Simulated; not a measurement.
# B3W: one candidate structure, part 4 of 4

Aim: relax B3W from this start, A15 type (Pm-3n, No. 223), and see where it ends.

DFT PBE, scalar-relativistic, plane waves, PAW.

## (9) Full relaxation (the lower structure)

The input, input.yaml:

```yaml
crystal:
  lattice:
    - [4.1127986389, 0.0, 0.0]
    - [-0.0432570374, 4.2005360914, 0.0]
    - [-1.055871366, -1.3390662792, 4.0853991749]
  atoms:
    - { symbol: B, position: [0.1977085143, 0.6030684914, 0.0993388211] }
    - { symbol: B, position: [0.7509357803, 0.6059674997, 0.1046619347] }
    - { symbol: B, position: [0.3784326183, 0.9770668538, 0.6672781139] }
    - { symbol: B, position: [0.4696205676, 0.9097418909, 0.0658033293] }
    - { symbol: B, position: [0.066173313, 0.6257443134, 0.4650024631] }
    - { symbol: B, position: [0.1189916451, 0.2972457223, 0.6376586979] }
    - { symbol: W, position: [0.9407029282, 0.0746251413, 0.9617574953] }
    - { symbol: W, position: [0.5774346333, 0.4065400872, 0.4984991449] }
basis:
  ecutwfc: 420
kpoints:
  mp_grid: { grid: [10, 10, 10] }
hamiltonian:
  xc: pbe
scf:
  occupations: { method: gaussian, width: 0.1 }
output:
  forces: true
  stress: true
  eigenvalues: true
  write_density: true
  write_potential: true
  elf: true
  volumetric_format: npy
relax:
  adjacent_minimum: "off"
  f_tol: 0.01
  max_steps: 80
  cell: { stress_tol: 0.05 }
```

Run with:

```bash
$ dft run input.yaml --threads 1 --pin off --max-ram 2560MiB --backend cpu --events-out ev --progress --plain --runs-dir out
```

What it wrote:

```text
Warning: RAYON_NUM_THREADS=1 ignored (pool sized by the plan → 1); use --threads N
Engine: dft, x86_64-unknown-linux-gnu
Pseudopotentials: kind: paw
Pseudopotential: B, paw, valence charge 3, recommended cutoff 420 eV (normal), B.paw
Pseudopotential: W, paw, valence charge 14, recommended cutoff 420 eV (normal), W.paw
Functional definition: PBE
  parameter kappa = 0.804
  parameter beta = 0.06672455060314922
  exchange = pbe_x(kappa = kappa, mu = beta*pi^2/3)
  correlation = pbe_c(beta = beta)
Crystal: 8 atoms, lattice volume = 70.579 Å³
Basis set: ecut = 420 eV, 1379 PW (Γ), exchange–correlation on 60×60×60 points (8 copies of the dense FFT grid, shifted against one another)
Bands: 31, of which v1, the nominal top of the filled ones, is band 23 counted from 1 (22 counted from 0)
Symmetry: 1 space group operations
Space group: P1 (ITA 1), of the structure as read, at distance tolerance 4.1e-5 Å
k-points: 504 of 1000 (time reversal used)
Non-local potential: B, projectors of the file, l = 0: 2, l = 1: 2, l = 2: 1
Non-local potential: W, projectors of the file, l = 0: 3, l = 1: 2, l = 2: 2, l = 3: 1
PAW form: soft (Blöchl's): semilocal exchange-correlation on the pseudo side does not see the compensation charge
PAW one-centre angular grid: B, 110 points (default); XC on 64 Gauss nodes
PAW one-centre angular grid: W, 590 points (default); XC on 64 Gauss nodes
Initial density: superposition of atomic densities (neutral atoms: chi_scale 0, normalization atom), corrected by the library's trained network
Initial wavefunctions: pseudopotential atomic-orbital guess
Functional: x = pbe(κ = 0.804, μ = 0.2195149727645171), c = pbe(β = 0.06672455060314922)
SCF iter   1: F=—  HF=-21704.768963 eV  |F-HF|=—  |Δ(HF+E_count)|=         —  Δρ=8.14e-3  dr2=3.01e-2  ethr=1.77e-3  ⟨swp⟩=5.7  Hψ=70364  notcnv=0  defer=3
preconditioner: auto → Kerker (q_TF=auto, 2.540 Å⁻¹)  [metal: Δε(μ)=0.004 eV  Ē_g=8.783 eV  σ=0.100 eV  W_gap=0.02  n_scr=20 (ndim 8)  ℏωp=24.2 eV  f_vac=0.000  D(μ)=1.58/eV (n_scr^D=10)]
SCF iter   2: F=—  HF=-21704.766789 eV  |F-HF|=—  |Δ(HF+E_count)|=   2.17e-3  Δρ=4.75e-3  dr2=1.07e-2  ethr=6.55e-5  ⟨swp⟩=1.0  Hψ=19656  notcnv=0  defer=6
SCF iter   3: F=—  HF=-21704.765543 eV  |F-HF|=—  |Δ(HF+E_count)|=   1.25e-3  Δρ=3.73e-4  dr2=8.21e-5  ethr=2.33e-5  ⟨swp⟩=2.0  Hψ=21172  notcnv=0  defer=6
SCF iter   4: F=—  HF=-21704.765548 eV  |F-HF|=—  |Δ(HF+E_count)|=   5.14e-6  Δρ=6.59e-5  dr2=2.87e-6  ethr=1.79e-7  ⟨swp⟩=2.1  Hψ=22969  notcnv=0  defer=6
SCF iter   5: F=—  HF=-21704.765548 eV  |F-HF|=—  |Δ(HF+E_count)|=   1.35e-7  Δρ=1.47e-5  dr2=1.39e-7  ethr=6.25e-9  ⟨swp⟩=2.6  Hψ=25261  notcnv=0  defer=6
SCF iter   6: F=-21704.765548 eV  HF=-21704.765548 eV  |F-HF|=4.22e-10  |Δ(HF+E_count)|=  8.08e-10  Δρ=2.49e-6  dr2=3.97e-9  ethr=2.17e-10  ⟨swp⟩=13.0  Hψ=105092  notcnv=0
SCF 1 converged in 6 iterations: F = -21704.765548 eV  dr2 = 3.97e-9
relax step   1: F+E_penalty+E_count = -21704.76554804 eV  Δ(F+E_penalty+E_count) = +0.000e0 eV  max|allowed force component| = 4.703e-2 eV/Å  Δτ_max = 0.0000 Å  P = -0.019 GPa  Ω = 70.579 Å³  (6 SCF iters, dr2 threshold 1.00e-7 eV, accepted)
Crystal: 8 atoms, lattice volume = 70.535 Å³
Initial density: handed on by an earlier stage of this run
Initial wavefunctions: those handed on with the density
iter 1 solved again at ethr=5.50e-7 eV; its pass at ethr=3.10e-3 eV (dr2=2.53e-4 eV) is discarded
SCF iter   1: F=—  HF=-21704.766190 eV  |F-HF|=—  |Δ(HF+E_count)|=         —  Δρ=5.13e-4  dr2=2.60e-4  ethr=5.50e-7  ⟨swp⟩=2.5  Hψ=73451  notcnv=0
preconditioner: auto → Kerker (q_TF=auto, 2.541 Å⁻¹)  [metal: Δε(μ)=0.009 eV  Ē_g=8.786 eV  σ=0.100 eV  W_gap=0.05  n_scr=20 (ndim 8)  ℏωp=24.2 eV  f_vac=0.000  D(μ)=1.59/eV (n_scr^D=10)]
SCF iter   2: F=—  HF=-21704.766151 eV  |F-HF|=—  |Δ(HF+E_count)|=   3.89e-5  Δρ=2.94e-4  dr2=8.90e-5  ethr=5.50e-7  ⟨swp⟩=1.0  Hψ=15624  notcnv=0
SCF iter   3: F=—  HF=-21704.766124 eV  |F-HF|=—  |Δ(HF+E_count)|=   2.72e-5  Δρ=3.22e-5  dr2=1.25e-6  ethr=1.93e-7  ⟨swp⟩=2.0  Hψ=21032  notcnv=0
iter 4 did not close the SCF: its close was put off for the readings that it lacked (scf_convergence_deferred on its scf_iter line)
SCF iter   4: F=-21704.766123 eV  HF=-21704.766123 eV  |F-HF|=1.87e-8  |Δ(HF+E_count)|=   4.43e-7  Δρ=8.82e-6  dr2=4.24e-8  ethr=2.72e-9  ⟨swp⟩=2.0  Hψ=22225  notcnv=0
iter 5 did not close the SCF: its close was put off for the readings that it lacked (scf_convergence_deferred on its scf_iter line)
SCF iter   5: F=-21704.766123 eV  HF=-21704.766123 eV  |F-HF|=2.44e-10  |Δ(HF+E_count)|=   4.74e-9  Δρ=1.27e-6  dr2=1.05e-9  ethr=9.21e-11  ⟨swp⟩=2.1  Hψ=22729  notcnv=0
SCF iter   6: F=-21704.766123 eV  HF=-21704.766123 eV  |F-HF|=1.46e-11  |Δ(HF+E_count)|=  2.91e-11  Δρ=2.14e-7  dr2=3.83e-11  ethr=2.29e-12  ⟨swp⟩=5.9  Hψ=87624  notcnv=0
SCF 2 converged in 6 iterations: F = -21704.766123 eV  dr2 = 3.83e-11
relax step   2: F+E_penalty+E_count = -21704.76612339 eV  Δ(F+E_penalty+E_count) = -5.753e-4 eV  max|allowed force component| = 3.820e-2 eV/Å  Δτ_max = 0.0030 Å  P = +0.051 GPa  Ω = 70.535 Å³  energy of the carried Pulay correction = +6.642e-5 eV  (6 SCF iters, dr2 threshold 4.76e-7 eV, accepted)
Crystal: 8 atoms, lattice volume = 70.555 Å³
iter 1 solved again at ethr=3.25e-7 eV; its pass at ethr=3.10e-3 eV (dr2=1.49e-4 eV) is discarded
SCF iter   1: F=—  HF=-21704.766364 eV  |F-HF|=—  |Δ(HF+E_count)|=         —  Δρ=3.84e-4  dr2=1.47e-4  ethr=3.25e-7  ⟨swp⟩=2.6  Hψ=70126  notcnv=0
preconditioner: auto → Kerker (q_TF=auto, 2.541 Å⁻¹)  [metal: Δε(μ)=0.009 eV  Ē_g=8.785 eV  σ=0.100 eV  W_gap=0.05  n_scr=20 (ndim 8)  ℏωp=24.2 eV  f_vac=0.000  D(μ)=1.59/eV (n_scr^D=10)]
SCF iter   2: F=—  HF=-21704.766343 eV  |F-HF|=—  |Δ(HF+E_count)|=   2.16e-5  Δρ=2.19e-4  dr2=4.97e-5  ethr=3.20e-7  ⟨swp⟩=1.0  Hψ=15624  notcnv=0
SCF iter   3: F=—  HF=-21704.766327 eV  |F-HF|=—  |Δ(HF+E_count)|=   1.62e-5  Δρ=1.95e-5  dr2=4.27e-7  ethr=1.08e-7  ⟨swp⟩=2.0  Hψ=21793  notcnv=0
iter 4 did not close the SCF: its close was put off for the readings that it lacked (scf_convergence_deferred on its scf_iter line)
SCF iter   4: F=-21704.766327 eV  HF=-21704.766327 eV  |F-HF|=6.48e-9  |Δ(HF+E_count)|=   1.08e-7  Δρ=5.46e-6  dr2=1.66e-8  ethr=9.28e-10  ⟨swp⟩=2.0  Hψ=22943  notcnv=0
iter 5 did not close the SCF: its close was put off for the readings that it lacked (scf_convergence_deferred on its scf_iter line)
SCF iter   5: F=-21704.766327 eV  HF=-21704.766327 eV  |F-HF|=2.00e-10  |Δ(HF+E_count)|=   2.18e-9  Δρ=7.41e-7  dr2=5.19e-10  ethr=3.61e-11  ⟨swp⟩=2.2  Hψ=22581  notcnv=0
SCF iter   6: F=-21704.766327 eV  HF=-21704.766327 eV  |F-HF|=3.64e-12  |Δ(HF+E_count)|=  2.91e-11  Δρ=1.43e-7  dr2=1.71e-11  ethr=1.13e-12  ⟨swp⟩=5.5  Hψ=83862  notcnv=0
SCF 3 converged in 6 iterations: F = -21704.766327 eV  dr2 = 1.71e-11
relax step   3: F+E_penalty+E_count = -21704.76632654 eV  Δ(F+E_penalty+E_count) = -2.032e-4 eV  max|allowed force component| = 2.279e-2 eV/Å  Δτ_max = 0.0020 Å  P = -0.005 GPa  Ω = 70.555 Å³  energy of the carried Pulay correction = +3.668e-5 eV  (6 SCF iters, dr2 threshold 1.85e-7 eV, accepted)
[... 11 lines left out ...]
relax step   4: F+E_penalty+E_count = -21704.76637755 eV  Δ(F+E_penalty+E_count) = -5.100e-5 eV  max|allowed force component| = 2.877e-2 eV/Å  Δτ_max = 0.0104 Å  P = +0.015 GPa  Ω = 70.552 Å³  energy of the carried Pulay correction = +4.004e-5 eV  (6 SCF iters, accepted)
[... 11 lines left out ...]
relax step   5: F+E_penalty+E_count = -21704.76639098 eV  Δ(F+E_penalty+E_count) = -1.343e-5 eV  max|allowed force component| = 2.390e-2 eV/Å  Δτ_max = 0.0039 Å  P = -0.031 GPa  Ω = 70.560 Å³  energy of the carried Pulay correction = +2.901e-5 eV  (6 SCF iters, accepted)
[... 11 lines left out ...]
relax step   6: F+E_penalty+E_count = -21704.76649188 eV  Δ(F+E_penalty+E_count) = -1.009e-4 eV  max|allowed force component| = 5.840e-3 eV/Å  Δτ_max = 0.0025 Å  P = +0.004 GPa  Ω = 70.552 Å³  energy of the carried Pulay correction = +4.093e-5 eV  (6 SCF iters, accepted)
Initial wavefunctions: pseudopotential atomic-orbital guess (no wavefunctions were taken with the density)
iter 1 solved again at ethr=9.61e-9 eV; its pass at ethr=3.10e-3 eV (dr2=4.42e-6 eV) is discarded
SCF iter   1: F=—  HF=-21704.766452 eV  |F-HF|=—  |Δ(HF+E_count)|=         —  Δρ=2.47e-5  dr2=1.09e-8  ethr=9.61e-9  ⟨swp⟩=4.0  Hψ=118926  notcnv=0
preconditioner: auto → Kerker (q_TF=auto, 2.541 Å⁻¹)  [metal: Δε(μ)=0.002 eV  Ē_g=8.788 eV  σ=0.100 eV  W_gap=0.01  n_scr=20 (ndim 8)  ℏωp=24.2 eV  f_vac=0.000  D(μ)=1.60/eV (n_scr^D=10)]
SCF iter   2: F=—  HF=-21704.766460 eV  |F-HF|=—  |Δ(HF+E_count)|=   7.97e-6  Δρ=1.26e-5  dr2=2.88e-9  ethr=2.37e-11  ⟨swp⟩=3.0  Hψ=27427  notcnv=0
iter 3 did not close the SCF: its close was put off for the readings that it lacked (scf_convergence_deferred on its scf_iter line)
SCF iter   3: F=-21704.766461 eV  HF=-21704.766461 eV  |F-HF|=1.09e-11  |Δ(HF+E_count)|=   2.27e-7  Δρ=2.22e-7  dr2=8.63e-12  ethr=6.25e-12  ⟨swp⟩=1.9  Hψ=22800  notcnv=0
iter 4 did not close the SCF: its close was put off for the readings that it lacked (scf_convergence_deferred on its scf_iter line)
SCF iter   4: F=-21704.766461 eV  HF=-21704.766461 eV  |F-HF|=3.64e-12  |Δ(HF+E_count)|=  1.82e-11  Δρ=9.98e-8  dr2=1.76e-12  ethr=1.00e-12  ⟨swp⟩=1.0  Hψ=15624  notcnv=0
iter 5 did not close the SCF: its close was put off for the readings that it lacked (scf_convergence_deferred on its scf_iter line)
SCF iter   5: F=-21704.766461 eV  HF=-21704.766461 eV  |F-HF|=0.00e0  |Δ(HF+E_count)|=  3.64e-12  Δρ=5.67e-9  dr2=2.23e-14  ethr=1.00e-12  ⟨swp⟩=1.0  Hψ=15624  notcnv=0
iter 6 did not close the SCF: its close was put off for the readings that it lacked (scf_convergence_deferred on its scf_iter line)
SCF iter   6: F=-21704.766461 eV  HF=-21704.766461 eV  |F-HF|=1.46e-11  |Δ(HF+E_count)|=    0.00e0  Δρ=1.52e-9  dr2=2.22e-15  ethr=1.00e-12  ⟨swp⟩=1.0  Hψ=15624  notcnv=0
SCF iter   7: F=-21704.766461 eV  HF=-21704.766461 eV  |F-HF|=7.28e-12  |Δ(HF+E_count)|=  3.64e-12  Δρ=3.91e-10  dr2=1.32e-16  ethr=1.00e-12  ⟨swp⟩=3.8  Hψ=48577  notcnv=0
SCF 7 converged in 7 iterations: F = -21704.766461 eV  dr2 = 1.32e-16
relax step   7: F+E_penalty+E_count = -21704.76646067 eV  Δ(F+E_penalty+E_count) = +3.121e-5 eV  max|allowed force component| = 5.837e-3 eV/Å  Δτ_max = 0.0000 Å  P = +0.004 GPa  Ω = 70.552 Å³  stress off target by 4.02e-2 GPa  SCF on the basis re-selected at this cell (its energy is not comparable with the rows above)  (7 SCF iters)
basis re-selected at this cell: Δ(F+E_penalty+E_count) = +3.121e-5 eV, ΔP = +0.000 GPa vs the last step (what re-selecting the basis moved, of the pressure what is left beyond the Pulay correction that the steps carried, after the strain that the cell walked since its last selection, with what the two solves' SCF thresholds leave and, on support functions, any second-order correction that the steps lacked; it is no measure of the basis error at this ecutwfc). This SCF's stress stands 4.02e-2 GPa from its target on what of the cell is left free (relax.cell.stress_tol is 5.00e-2 GPa) and its largest allowed force component is 5.84e-3 eV/Å (relax.f_tol is 1.00e-2 eV/Å): within both
SCF converged after 7 iterations
Free energy (F): -21704.766461 eV
Harris-Foulkes:  -21704.766461 eV  (|F-HF|=7.28e-12)
Internal energy: -21704.758469 eV  (E = F + TS)
E sigma→0 (E₀):  -21704.762465 eV
Entropy (-TS):   -0.007992 eV (-0.999 meV/atom)
Fermi energy:    16.585653 eV
--- Per-component energies (eV) ---
  E_band       = -170.800422
  E_kinetic    = 1198.246079
  E_local      = -1727.230790  (includes V_loc(G=0)·N_el)
  E_nonlocal   = 68.856028
  E_hartree    = 632.994135
  E_xc         = -729.429906
  E_vxc        = -710.187858  (∫ρ·V_xc dr)
  E_paw        = -17596.662646  (= ΣΔE_a)
  E_vpaw       = -266.472013  (= ΣTr[D̂ρ^β])
  E_aug_tail   = -0.000137  (compensation charges beyond the density's cutoff)
  E_ewald      = -3551.531232
  E_smearing   = -0.007992  (= −TS)
  E_closure    = -0.000000  (closes the sum)
  Σ components = -21704.766461   (vs F -21704.766461, Δ=0.00e0)
--- Forces (eV/Å), atoms counted from 1 ---
  atom   1  B      0.00459992     0.00143996    -0.00458438
  atom   2  B     -0.00444159    -0.00194177     0.00141258
  atom   3  B     -0.00105152     0.00237586     0.00153281
  atom   4  B     -0.00112861    -0.00012645     0.00029051
  atom   5  B     -0.00287569    -0.00002090     0.00425985
  atom   6  B     -0.00092564     0.00102313    -0.00178912
  atom   7  W      0.00133237     0.00308690    -0.00190664
  atom   8  W      0.00449076    -0.00583673     0.00078439
  max |Σ_I F_I| component: 6.84e-9 eV/Å
--- Stress (GPa, compression-positive) ---
        0.020409      -0.020143      -0.022705
       -0.020143      -0.019052      -0.013745
       -0.022705      -0.013745       0.011873
  P = ⅓ Tr σ = 0.0044 GPa (0.044 kbar)
--- Band table (eV; the first three rows and the last of 504) ---
  k-point 0: bands = ["-57.8581", "-57.4979", "-22.2421", "-22.1885", "-22.1812", "-21.8936", "-21.7791", "-21.7277", "1.7775", "6.5061", "7.3666", "8.7081", "9.9266", "10.2034", "10.4787", "10.8737", "11.5020", "12.0226", "12.5917", "13.5771", "13.9806", "15.0808", "15.9258", "17.0738", "17.8127", "19.7446", "20.5287", "20.8148", "20.9222", "22.0746", "22.2329"]
  k-point 1: bands = ["-57.8581", "-57.4979", "-22.2396", "-22.1888", "-22.1810", "-21.8939", "-21.7802", "-21.7298", "1.8598", "6.2950", "7.2352", "9.0641", "9.7596", "10.1173", "10.7296", "10.8744", "11.5350", "11.9581", "12.5512", "13.5751", "13.9633", "15.1333", "15.7317", "17.3790", "18.0419", "19.6336", "20.2612", "20.6608", "21.0272", "21.9494", "22.1594"]
  k-point 2: bands = ["-57.8579", "-57.4981", "-22.2347", "-22.1913", "-22.1762", "-21.8956", "-21.7848", "-21.7338", "2.1022", "5.7289", "7.1811", "9.2111", "9.7389", "10.2432", "10.8453", "11.0743", "11.6611", "11.8505", "12.5483", "13.5194", "13.9610", "15.1973", "15.4884", "17.8283", "18.4988", "19.2434", "19.7522", "20.4418", "21.2235", "21.7266", "22.0977"]
  k-point 503: bands = ["-57.8571", "-57.4984", "-22.2428", "-22.2068", "-22.2043", "-21.9004", "-21.7748", "-21.7434", "4.5143", "5.2947", "6.7875", "7.3968", "8.7808", "8.9965", "10.4697", "11.5483", "13.1343", "13.2598", "13.7506", "14.3930", "14.8851", "15.7792", "16.3930", "17.1505", "17.4812", "17.6047", "18.4795", "18.6924", "19.0030", "20.2193", "21.3614"]
--- Relaxed structure (6 steps of the walk, 6 accepted, 1 SCFs on fresh bases) ---
  F+E_penalty+E_count = -21704.76646067 eV   max|allowed force component| = 5.837e-3 eV/Å   (the final SCF, on the basis selected at the relaxed cell)
  cell:  # Å, volume = 70.5519 Å³
    - [4.114379967134573, 0.0014903115134505378, 0.00021810097478184854]
    - [-0.04175156527050392, 4.1979174308097065, -0.00490275146417546]
    - [-1.056545912895547, -1.3433852280467027, 4.086291596815554]
  atoms:
    - { symbol: B, position: [0.1987755895598644, 0.6048306787911899, 0.10186619640162084] }
    - { symbol: B, position: [0.7510223762707464, 0.6061501566324996, 0.10418100955168319] }
    - { symbol: B, position: [0.37867490613385413, 0.97711700289443, 0.6678208269921624] }
    - { symbol: B, position: [0.46978699927379636, 0.9097794976962928, 0.06420957478089646] }
    - { symbol: B, position: [0.06551395175149335, 0.6252105774666022, 0.46537477820299467] }
    - { symbol: B, position: [0.11819311362930898, 0.29574348414302143, 0.6356223570492273] }
    - { symbol: W, position: [0.9411483739471836, 0.07457664979747233, 0.961975980025683] }
    - { symbol: W, position: [0.576884689533752, 0.40659195257849035, 0.4989492771957311] }
```

Run time: 5.9 min. Hardware: 1 thread of Intel Xeon 6975P-C (Granite Rapids), shared host; peak memory 1.1 GiB.

Step by step:

| step | E - E(step 1) (eV/cell) | largest force component (eV/Å) | pressure (GPa) | volume (Å³) |
| --- | --- | --- | --- | --- |
| 1 | 0.0000 | 0.0470 | -0.02 | 70.58 |
| 2 | -0.0006 | 0.0382 | 0.05 | 70.53 |
| 3 | -0.0008 | 0.0228 | 0.00 | 70.55 |
| 4 | -0.0008 | 0.0288 | 0.02 | 70.55 |
| 5 | -0.0008 | 0.0239 | -0.03 | 70.56 |
| 6 | -0.0009 | 0.0058 | 0.00 | 70.55 |
| 7 | -0.0009 | 0.0058 | 0.00 | 70.55 |

Step 1 is the start. Step 7 repeats the geometry before it on a plane-wave basis chosen anew for that cell, so its energy need not be comparable with the rows above.

|  | before | after | change |
| --- | --- | --- | --- |
| a (Å) | 4.113 | 4.114 | 0.0 % |
| b (Å) | 4.201 | 4.198 | -0.1 % |
| c (Å) | 4.427 | 4.429 | +0.1 % |
| α (°) | 107.46 | 107.58 | +0.1 % |
| γ (°) | 90.59 | 90.55 | 0.0 % |
| volume (Å³/atom) | 8.82 | 8.82 | 0.0 % |
| shortest distance (Å) | 1.742 | 1.740 | -0.1 % |
| space group (0.01 Å) | P1 | P1 | same |

Density in a lattice plane of the grid's cell (edges 4.11 and 4.20 Å, at 0.499 of the third edge), which holds B and W.

Ten even steps from '0' (0.11 e/Å³) to '9' (5.36 e/Å³):
```
000000000000000000000000
000000000000000000000000
000000000000000000000000
000000000000000000000000
001111100000000000000000
100111100000000000000001
100011100000011000000011
100011000001223221000011
111111000113566643110011
111111000136899975310001
111110001257998997421000
111110001258987997421000
111110001247999996311000
011100000135788864210000
000000000012455432100000
000000000001122110000000
000000000000000000000000
000000000000000000000000
000000000000000000000000
000000000000000000000000
```
Columns run along the first of these edges and rows up along the second, over one cell in 24 and 20 even steps from the bottom left corner. Atoms in the plane (fractional): B at (0.07, 0.63), W at (0.58, 0.41).

ELF in the same plane.

Ten even steps from ' ' (0.02) to '@' (0.80):
```
::--====++++++++==++++****++==--::....  ........
--==++********++++++++++++++--::............::::
++++**##%%%%%%####******++==--::........::--====
****##%%@@@@@@@@%%%%##**++==--::::::::--==++****
++====**%%@@@@@@@@%%##++==--::::::::--++**######
--....--**%%@@@@%%**++==--::::::::::--++##%%%%**
::    ..--##%%%%**==--::::----::::::--++##%%%%**
::..  ..==**####==--::--==++**++==--::--**%%%%**
++==--==**####++--::==**##%%%%%%##++----==##%%##
%%%%%%%%%%%%##==::--**%%%%##**##%%##++----++##%%
@@@@@@@@@@%%**==::==##%%**--::==##%%**==--==##%%
@@@@@@@@@@%%**==--++%%%%++::  ::##%%##==--==##%%
@@%%%%%%%%%%**==::==##%%##==--++%%%%**==--++##%%
##******####**==::--++##%%%%##%%%%##==----++##%%
**======**####++--::--++##%%%%##**==--::==**%%%%
**======**####**++--::--====++==--::::--++##%%##
**++++++##%%%%%%##++==------::::::..::--++**####
++++++**##%%%%%%%%##**++++==--::::::::--==++++++
====++**######%%########**++==--::::::::::------
::--==++++**********####****==--::::..........::
```
Columns run along the first of these edges and rows up along the second, over one cell in 24 and 20 even steps from the bottom left corner. Atoms in the plane (fractional): B at (0.07, 0.63), W at (0.58, 0.41).

Both are smooth fields of the valence electrons: close to the nuclei they are not physical.

Maxima of ELF outside the ion cores: 0.89 on the B–B line, 0.9 Å from B; 0.79 beside B, off the lines to its neighbours, 0.7 Å from B; 0.78 on the B–W line, 0.8 Å from B.

## (10) Results

What follows sums up all 4 parts.

Formation energies count from the elements, computed with the same settings in runs not shown here.

```
candidate                      start  space group at the end  atoms  volume (Å³/atom)  energy above the lowest (meV/atom)  gap on the mesh (eV)  formation energy (eV/atom)
       A'         from a rattle test                      P1      8              8.82                                 0.0                  0.00                      +0.047
        A  A15 type (Pm-3n, No. 223)                   Pm-3n      8              9.01                               813.2                  0.00                      +0.860
```

**Reading.** A' (P1) is lowest, 813 meV/atom under A. Other structures, not tried here, may lie lower. The lowest formation energy here, +0.05 eV/atom, is positive, so the elements lie lower than the structures tried; another structure of the compound can lie lower. The runs treat W without spin-orbit coupling.
